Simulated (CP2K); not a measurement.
# CH3AlClN (SMILES [Cl][Al]1[CH2][NH]1) at GFN0-xTB

What is the energy difference between two shapes of CH3AlClN at GFN0-xTB? 

The results are computed with CP2K 2026.2.

3 further runs of the same task are left out: 1 that didn't finish, 2 set aside as unsound or not needed.

### 1 The structure to begin with

CH3AlClN: 7 atoms, total charge 0, spin state singlet. As SMILES, `[Cl][Al]1[CH2][NH]1`. The shape comes from GFN2-xTB, which is rough for such elements, and wasn't checked as a minimum.

Bond lengths: Cl1–Al2 2.012 Å, Al2–C3 1.931 Å, Al2–N4 1.751 Å, C3–N4 1.548 Å, C3–H5 1.090 Å, C3–H6 1.091 Å, N4–H7 1.010 Å. Some angles: Cl1–Al2–C3 162.6°, Cl1–Al2–N4 148.0°, C3–Al2–N4 49.4°, Al2–C3–N4 59.2°, Al2–N4–C3 71.3°, Al2–C3–H5 124.4°, Al2–C3–H6 124.3°, N4–C3–H5 113.5°, N4–C3–H6 113.4°, Al2–N4–H7 172.8°.

### 2 A single-point energy at GFN0-xTB

Contents of run.inp:

```
&FORCE_EVAL
  METHOD QUICKSTEP
  &DFT
    # Quickstep
    &QS
      METHOD XTB
      EPS_DEFAULT 1.0E-10
      &XTB
        GFN_TYPE 0
        CHECK_ATOMIC_CHARGES F
      &END XTB
    &END QS
    # isolated system
    &POISSON
      PERIODIC NONE
      POISSON_SOLVER ANALYTIC
    &END POISSON
    &SCF
      SCF_GUESS ATOMIC
      EPS_SCF 1.0E-06
      MAX_SCF 150
      ADDED_MOS 4
      &DIAGONALIZATION
        ALGORITHM STANDARD
      &END DIAGONALIZATION
      &MIXING
        METHOD DIRECT_P_MIXING
        ALPHA 0.4
      &END MIXING
    &END SCF
    &PRINT
      &MOMENTS
        PERIODIC F
        REFERENCE COM
        MAX_MOMENT 1
      &END MOMENTS
      &MO ON
        ENERGIES T
        OCCUPATION_NUMBERS T
        NDIGITS 6
        &EACH
          QS_SCF 0
        &END EACH
        ADD_LAST NUMERIC
      &END MO
      &HIRSHFELD OFF
      &END HIRSHFELD
    &END PRINT
  &END DFT
  &SUBSYS
    # box in angstrom
    &CELL
      ABC 18.9 20.4 18.4
      PERIODIC NONE
    &END CELL
    &COORD
      Cl    -1.468950    -2.766870     0.684880
      Al    -0.546620    -1.027980     0.265970
      C      0.331640     0.682120     0.447450
      N      0.083740     0.063950    -0.949520
      H      1.387750     0.809290     0.686170
      H     -0.190290     1.627400     0.600820
      H      0.402740     0.612100    -1.735770
    &END COORD
    &TOPOLOGY
      &CENTER_COORDINATES
      &END CENTER_COORDINATES
    &END TOPOLOGY
  &END SUBSYS
&END FORCE_EVAL

&GLOBAL
  PROJECT_NAME run
  RUN_TYPE ENERGY
  PRINT_LEVEL MEDIUM
&END GLOBAL
```

On the command line:

```console
$ OMP_NUM_THREADS=1 cp2k.psmp run.inp > run.out
```

Output:

```text
CP2K| version string:                                       CP2K version 2026.2
[...]
 GLOBAL| Method name                                                        CP2K
[...]
 GLOBAL| Run type                                                         ENERGY
[...]
                             - Atoms:                                          7
[...]
                             - Spherical basis functions:                     32
[...]
 Number of electrons:                                                         22
[...]
 TB_DIPOLE| Moment [Debye]         -1.89650867      -3.33070896       3.06928701
 TB_DIPOLE| Derivative [a.u.]       0.00000000       0.00000000       0.00000000
[...]
 ENERGY| Total FORCE_EVAL ( QS ) energy [hartree]            -12.274572474424273
[...]
```

It took 0.43 s on 1 thread of Arm Neoverse N1, shared host; peak memory 0.14 GiB.

### 3 The distorted shape, same level

Contents of gas.inp:

```
&GLOBAL
 PROJECT gas
 RUN_TYPE ENERGY
 PRINT_LEVEL MEDIUM
&END

&FORCE_EVAL
 METHOD QUICKSTEP
 &DFT
  CHARGE 0
  MULTIPLICITY 1
  &QS
   METHOD XTB
   EPS_DEFAULT 1.0E-10
   &XTB
    GFN_TYPE 0
    CHECK_ATOMIC_CHARGES F
   &END
  &END
  &POISSON
   PERIODIC NONE
   POISSON_SOLVER ANALYTIC
  &END
  &SCF
   SCF_GUESS ATOMIC
   EPS_SCF 1.0E-06
   MAX_SCF 150
   ADDED_MOS 4
   &DIAGONALIZATION
    ALGORITHM STANDARD
   &END
   &MIXING
    METHOD DIRECT_P_MIXING
    ALPHA 0.4
   &END
  &END
  &PRINT
   &MOMENTS
    PERIODIC F
    REFERENCE COM
    MAX_MOMENT 1
   &END
   &MO ON
    ENERGIES T
    OCCUPATION_NUMBERS T
    NDIGITS 6
    &EACH
     QS_SCF 0
    &END
    ADD_LAST NUMERIC
   &END
   &HIRSHFELD OFF
   &END
  &END
 &END
 &SUBSYS
  &CELL
   ABC [angstrom] 18.7 20.3 18.5
   PERIODIC NONE
  &END
  &COORD
   Cl    -1.369832    -2.796897     0.701503
   Al    -0.539653    -1.033722     0.316902
   C      0.357742     0.675105     0.565083
   N      0.089001     0.130807    -0.933469
   H      1.369485     0.924468     0.795683
   H     -0.177962     1.542151     0.572180
   H      0.374835     0.596912    -1.744557
  &END
  &TOPOLOGY
   &CENTER_COORDINATES
   &END
  &END
 &END
&END
```

On the command line:

```console
$ OMP_NUM_THREADS=1 cp2k.psmp -i gas.inp -o gas.out
```

Output:

```text
CP2K| version string:                                       CP2K version 2026.2
[...]
 GLOBAL| Method name                                                        CP2K
[...]
 GLOBAL| Run type                                                         ENERGY
[...]
                             - Atoms:                                          7
[...]
                             - Spherical basis functions:                     32
[...]
 Number of electrons:                                                         22
[...]
 TB_DIPOLE| Moment [Debye]         -2.13780415      -3.74585451       3.59262134
 TB_DIPOLE| Derivative [a.u.]       0.00000000       0.00000000       0.00000000
[...]
 ENERGY| Total FORCE_EVAL ( QS ) energy [hartree]            -12.262961588328709
[...]
```

Wall time 0.4 s (1 thread of Arm Neoverse N1, shared host); peak memory 0.14 GiB.

### 4 Results

Level: GFN0-xTB.

```
                                                  quantity         value
                                 first shape: total energy  -12.27457 Eh
    first shape: dipole moment (from atomic charges alone)        4.91 D
                                  first shape: HOMO energy     -11.29 eV
                                  first shape: LUMO energy      -7.69 eV
                                first shape: HOMO–LUMO gap       3.60 eV
                            first shape: dispersion energy  -3.78 kJ/mol
                             distorted shape: total energy  -12.26296 Eh
distorted shape: dipole moment (from atomic charges alone)        5.61 D
                              distorted shape: HOMO energy     -11.52 eV
                              distorted shape: LUMO energy      -7.70 eV
                            distorted shape: HOMO–LUMO gap       3.82 eV
                        distorted shape: dispersion energy  -3.75 kJ/mol
                    energy change with the atoms displaced      0.316 eV
```

What this shows: With the atoms displaced the energy rises by 0.32 eV (7.3 kcal/mol). The first shape isn't relaxed at this level, so the change isn't measured from a minimum. The dipole (first shape) comes from point charges on the atoms alone, without atomic dipoles, so it is partial. The dipole (distorted shape) comes from point charges on the atoms alone, without atomic dipoles, so it is partial.
